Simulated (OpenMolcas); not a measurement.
# X3LYP/MINI (Cholesky decomposition, C-PCM acetonitrile) run of C16H11NS (SMILES c1ccc2c(c1)sc1ccc(-n3cccc3)cc12), part 2 of 2

OpenMolcas 26.06.

## 3. The doublet cation

Input file test.inp:

```
&GATEWAY
BASLIB
$CurrDir
COORD
29
angstrom
C       -4.893480       0.759600       0.000000
C       -3.925230       1.759290       0.000000
C       -2.582830       1.441090       0.000000
C       -2.191880       0.105180       0.000000
C       -3.183160      -0.891050       0.000000
C       -4.531320      -0.573390       0.000000
S       -2.515590      -2.509050       0.000000
C       -0.892340      -1.860930       0.000000
C        0.284430      -2.589610       0.000000
C        1.488230      -1.918160       0.000000
C        1.547170      -0.516100       0.000000
N        2.781060       0.142130       0.000000
C        2.973920       1.499240       0.000000
C        4.310950       1.761930       0.000000
C        4.977130       0.517490       0.000000
C        4.017390      -0.449810       0.000000
C        0.356560       0.203250       0.000000
C       -0.865220      -0.457240       0.000000
H       -5.939200       1.027690       0.000000
H       -4.230370       2.794940       0.000000
H       -1.835720       2.220330       0.000000
H       -5.275290      -1.354770       0.000000
H        0.259460      -3.668010       0.000000
H        2.394230      -2.499990       0.000000
H        2.162270       2.196490       0.000000
H        4.767280       2.731980       0.000000
H        6.037360       0.359060       0.000000
H        4.148460      -1.511720       0.000000
H        0.355720       1.280110       0.000000
BASIS
MINI
GROUP
NoSym
RF-INPUT
PCM-Model
Solvent=acetonitrile
Conductor
End of RF-Input
&SEWARD
LOW
&SCF
UHF
CHARGE
1
SPIN
2
KSDFT
HYB_GGA_XC_X3LYP
PRORBITALS
1 1
```

The basis set MINI is read from a file made from the Basis Set Exchange's data (not shown).

Run with:

```bash
$ export MOLCAS_MEM=2480
$ pymolcas test.inp > test.log
```

Output:

```text
--- Start Module: gateway ---

                                              &GATEWAY

                       available to each process: 2.5 GB of memory, 1 thread

 Basis Set     1 Label: C.MINI
 Basis set is read from library:.
 basistype.tbl is not found

 Basis Set     2 Label: S.MINI
 Basis set is read from library:.
 basistype.tbl is not found

 Basis Set     3 Label: C.MINI
 Basis set is read from library:.
 basistype.tbl is not found

 Basis Set     4 Label: N.MINI
 Basis set is read from library:.
 basistype.tbl is not found

 Basis Set     5 Label: C.MINI
 Basis set is read from library:.
 basistype.tbl is not found

 Basis Set     6 Label: H.MINI
 Basis set is read from library:.
 basistype.tbl is not found

++    Symmetry information:
      ---------------------

                    Character Table for C1

                             E
                    a        1  x, y, xy, Rz, z, xz, Ry, yz, Rx, I
--

++    Basis set information:
      ----------------------

      Basis set label: C.MINI.........

      Electronic valence basis set:
      ------------------
      Associated Effective Charge   6.000000 au
      Associated Actual Charge      6.000000 au
      Nuclear Model: Point charge

      Shell  nPrim  nBasis  Cartesian Spherical Contaminant
         s       6       2        X
         p       3       1        X

      Basis set label: S.MINI.........

      Electronic valence basis set:
      ------------------
      Associated Effective Charge  16.000000 au
      Associated Actual Charge     16.000000 au
      Nuclear Model: Point charge

      Shell  nPrim  nBasis  Cartesian Spherical Contaminant
         s       9       3        X
         p       6       2        X

      Basis set label: C.MINI.........

      Electronic valence basis set:
      ------------------
      Associated Effective Charge   6.000000 au
      Associated Actual Charge      6.000000 au
      Nuclear Model: Point charge

      Shell  nPrim  nBasis  Cartesian Spherical Contaminant
         s       6       2        X
         p       3       1        X

      Basis set label: N.MINI.........

      Electronic valence basis set:
      ------------------
      Associated Effective Charge   7.000000 au
      Associated Actual Charge      7.000000 au
      Nuclear Model: Point charge

      Shell  nPrim  nBasis  Cartesian Spherical Contaminant
         s       6       2        X
         p       3       1        X

      Basis set label: C.MINI.........

      Electronic valence basis set:
      ------------------
      Associated Effective Charge   6.000000 au
      Associated Actual Charge      6.000000 au
      Nuclear Model: Point charge

      Shell  nPrim  nBasis  Cartesian Spherical Contaminant
         s       6       2        X
         p       3       1        X

      Basis set label: H.MINI.........

      Electronic valence basis set:
      ------------------
      Associated Effective Charge   1.000000 au
      Associated Actual Charge      1.000000 au
      Nuclear Model: Point charge

      Shell  nPrim  nBasis  Cartesian Spherical Contaminant
         s       3       1        X
--

++    Molecular structure info:
      -------------------------

                    ************************************************
                    **** Cartesian Coordinates / bohr, angstrom ****
                    ************************************************

     Center  Label                x              y              z                     x              y              z
        1      C1              -9.247337       1.435436       0.000000             -4.893480       0.759600       0.000000
        2      C2              -7.417610       3.324576       0.000000             -3.925230       1.759290       0.000000
        3      C3              -4.880841       2.723265       0.000000             -2.582830       1.441090       0.000000
[... 25 lines of this table left out ...]
       29      H29              0.672213       2.419057       0.000000              0.355720       1.280110       0.000000

                    *************************************************
                    **** InterNuclear Distances / bohr, angstrom ****
                    *************************************************

     Atom centers         bohr        angstrom
   28 H28      16 C16     2.021947        1.069968
   25 H25      13 C13     2.022036        1.070016
   27 H27      15 C15     2.025790        1.072002
[... 5 lines of this table left out ...]
   19 H19       1 C1      2.040019        1.079532
   21 H21       3 C3
   20 H20       2 C2      2.040275        1.079667
   14 C14      13 C13     2.574925        1.362591
   16 C16      15 C15     2.575004        1.362634
[... 101 lines of this table left out ...]
   22 H22       7 S7      5.652874        2.991372
--

            Nuclear Potential Energy           1272.09305414 au

--- Stop Module: gateway /rc=_RC_ALL_IS_WELL_ ---

--- Start Module: seward ---

                                              &SEWARD

                       available to each process: 2.5 GB of memory, 1 thread

               SEWARD will generate:
                  Multipole Moment integrals up to order  2
                  Kinetic Energy integrals
                  Nuclear Attraction integrals (point charge)
[... 41 lines left out ...]
      Nuclear repulsion energy = 1272.09305414
[... 73 lines left out ...]
++ Convergence information
                               UHF [...]      iterations: Energy and convergence statistics
[... 34 lines left out ...]
       Convergence after  27 Iterations
[... 3 lines left out ...]
 *                                             SCF/KS-DFT Program, Final results                                             *
 *                                                       Final Results                                                       *
[... 141 lines left out ...]
                            H19                     H20                     H21                     H22                     H23                     H24
                     alpha        beta       alpha        beta       alpha        beta       alpha        beta       alpha        beta       alpha        beta
      1s           0.3420      0.3405      0.3390      0.3426      0.3406      0.3415      0.3354      0.3400      0.3277      0.3311      0.3385      0.3380
      2px          0.0000      0.0000      0.0000      0.0000      0.0000      0.0000      0.0000      0.0000      0.0000      0.0000      0.0000      0.0000
      2pz          0.0000      0.0000      0.0000      0.0000      0.0000      0.0000      0.0000      0.0000      0.0000      0.0000      0.0000      0.0000
[... 4 lines of this table left out ...]
      Charge            0.3175                  0.3184                  0.3178                  0.3246                  0.3412                  0.3235

                            H25                     H26                     H27                     H28                     H29
                     alpha        beta       alpha        beta       alpha        beta       alpha        beta       alpha        beta
      1s           0.3469      0.3466      0.3450      0.3484      0.3424      0.3485      0.3478      0.3456      0.3348      0.3384
      2px          0.0000      0.0000      0.0000      0.0000      0.0000      0.0000      0.0000      0.0000      0.0000      0.0000
      2pz          0.0000      0.0000      0.0000      0.0000      0.0000      0.0000      0.0000      0.0000      0.0000      0.0000
[... 4 lines of this table left out ...]
      Charge            0.3065                  0.3065                  0.3091                  0.3066                  0.3268

      Total electronic charge=  129.000000

      Total            charge=    1.000000
--

++    Molecular orbitals:
      -------------------

      Title: Natural orbitals

      Molecular orbitals for symmetry species 1: a

          Orbital            1         2         3         4         5         6         7         8         9        10
          Energy          -88.6173  -14.5647  -10.4929  -10.4416  -10.4324  -10.4202  -10.4212  -10.4194  -10.4219  -10.4144
          Occ. No.          2.0000    2.0000    2.0000    2.0000    2.0000    2.0000    2.0000    2.0000    2.0000    2.0000

          Orbital           11        12        13        14        15        16        17        18        19        20
          Energy          -10.4035  -10.3907  -10.3999  -10.3988  -10.3928  -10.3907  -10.3599  -10.3680   -8.2014   -6.1401
          Occ. No.          2.0000    2.0000    2.0000    2.0000    2.0000    2.0000    2.0000    2.0000    2.0000    2.0000

          Orbital           21        22        23        24        25        26        27        28        29        30
          Energy           -6.1311   -4.6751   -1.9482   -0.5640   -0.7961   -0.7861   -0.6991   -0.7159   -0.7556   -0.6991
          Occ. No.          2.0000    2.0000    2.0000    2.0000    2.0000    2.0000    2.0000    2.0000    2.0000    2.0000

          Orbital           31        32        33        34        35        36        37        38        39        40
          Energy           -0.7635   -0.6462   -0.6321   -0.7097   -0.6516   -0.7685   -0.7204   -0.6798   -0.7342   -0.7176
          Occ. No.          2.0000    2.0000    2.0000    2.0000    2.0000    2.0000    2.0000    2.0000    2.0000    2.0000

          Orbital           41        42        43        44        45        46        47        48        49        50
          Energy           -0.7476   -0.6455   -0.7150   -0.5672   -0.7061   -0.7387   -0.7312   -0.6876   -0.7865   -0.5156
          Occ. No.          2.0000    2.0000    2.0000    2.0000    2.0000    2.0000    2.0000    2.0000    2.0000    2.0000

          Orbital           51        52        53        54        55        56        57        58        59        60
          Energy           -0.7028   -0.8435   -0.7905   -0.7600   -0.9245   -0.7626   -0.4691   -0.6888   -0.4467   -0.4340
          Occ. No.          2.0000    2.0000    2.0000    2.0000    2.0000    2.0000    2.0000    2.0000    1.9999    1.9999

          Orbital           61        62        63        64        65        66        67        68        69        70
          Energy           -0.4202   -0.4098   -0.4313   -0.4045   -0.3285   -0.1459   -0.0576   -0.1086   -0.0801   -0.0417
          Occ. No.          1.9997    1.9993    1.9993    1.9978    1.0000    0.0022    0.0007    0.0007    0.0003    0.0001

          Orbital           71        72        73        74        75        76        77        78        79        80
          Energy           -0.0321   -0.0274   -0.0787   -0.0168    0.1585    0.2734    0.2412    0.2617    0.2355    0.0302
          Occ. No.          0.0001    0.0000    0.0000    0.0000    0.0000    0.0000    0.0000    0.0000    0.0000    0.0000

          Orbital           81        82        83        84        85        86        87        88        89        90
          Energy            0.2503    0.3024    0.2839    0.2831    0.2641    0.2941    0.3572    0.3286    0.2905    0.3217
          Occ. No.          0.0000    0.0000    0.0000    0.0000    0.0000    0.0000    0.0000    0.0000    0.0000    0.0000

          Orbital           91        92        93        94        95        96        97        98        99       100
          Energy            0.2739    0.3828    0.4403    0.3869    0.3404    0.3905    0.3481    0.3783    0.3603    0.3094
          Occ. No.          0.0000    0.0000    0.0000    0.0000    0.0000    0.0000    0.0000    0.0000    0.0000    0.0000

          Orbital          101       102       103       104       105
          Energy            0.4535    0.2838    0.3319    0.3412    0.4428
          Occ. No.          0.0000    0.0000    0.0000    0.0000    0.0000

--

++    Molecular properties:
      ---------------------

      Charge (e):
                      =    1.0000
      Dipole Moment (debye):
      Origin of the operator (angstrom)=   -0.3049   -0.3579    0.0000
                   X= -1.3202E+00               Y= -1.1826E+00               Z=  1.5675E-04           Total=  1.7725E+00
      Center of Charge (angstrom)
                     X=   -0.57974521               Y=   -0.60410492               Z=    0.00003263
      Quadrupole Moment (debye*angstrom):
      Origin of the operator (angstrom)=   -0.3049   -0.3579    0.0000
                  XX= -6.6477E+01              XY= -1.8162E-01              XZ=  1.7723E-04              YY= -9.4067E+01
                  YZ= -5.4388E-05              ZZ= -1.3399E+02
      In traceless form (debye*angstrom)
                  XX=  4.7552E+01              XY= -2.7243E-01              XZ=  2.6585E-04              YY=  6.1669E+00
                  YZ= -8.1581E-05              ZZ= -5.3719E+01
--

--- Stop Module: scf /rc=_RC_ALL_IS_WELL_ ---
--- Module scf spent 4 minutes 12 seconds ---

.##################.
.# Happy landing! #.
.##################.

    Timing: Wall=257.07 User=251.60 System=5.37
```

It took 4.3 min on 1 thread of Intel Xeon Platinum 8488C (Sapphire Rapids), shared host; peak memory 0.092 GiB.

## 4. Results

The summary covers parts 1 to 2.

Level: X3LYP/MINI (Cholesky decomposition, C-PCM acetonitrile).

```
                                          quantity           value
                    singlet C16H11NS: total energy  -1061.54913 Eh
                   singlet C16H11NS: dipole moment          1.83 D
                     singlet C16H11NS: HOMO energy        -8.13 eV
                     singlet C16H11NS: LUMO energy        -3.47 eV
                   singlet C16H11NS: HOMO–LUMO gap         4.66 eV
                      doublet cation: total energy  -1061.24913 Eh
doublet cation: HOMO energy (highest over α and β)        -9.34 eV
 doublet cation: LUMO energy (lowest over α and β)        -8.20 eV
                              doublet cation: ⟨S²⟩           0.759
vertical ionisation energy (to the doublet cation)        8.163 eV
```

In words: Removing an electron at fixed nuclei costs 8.16 eV (188 kcal/mol). The continuum is in equilibrium with both charges, so this lies below a true vertical value in solution, where the slow polarisation stays frozen. −ε(HOMO) before ionisation, 8.13 eV, is 0.04 eV below this ionisation energy. In a minimal basis such a difference can be off by several eV, whatever the method. Mulliken charges (singlet C16H11NS) run from -0.32 on C15 to +0.38 on S7; they depend strongly on the basis.
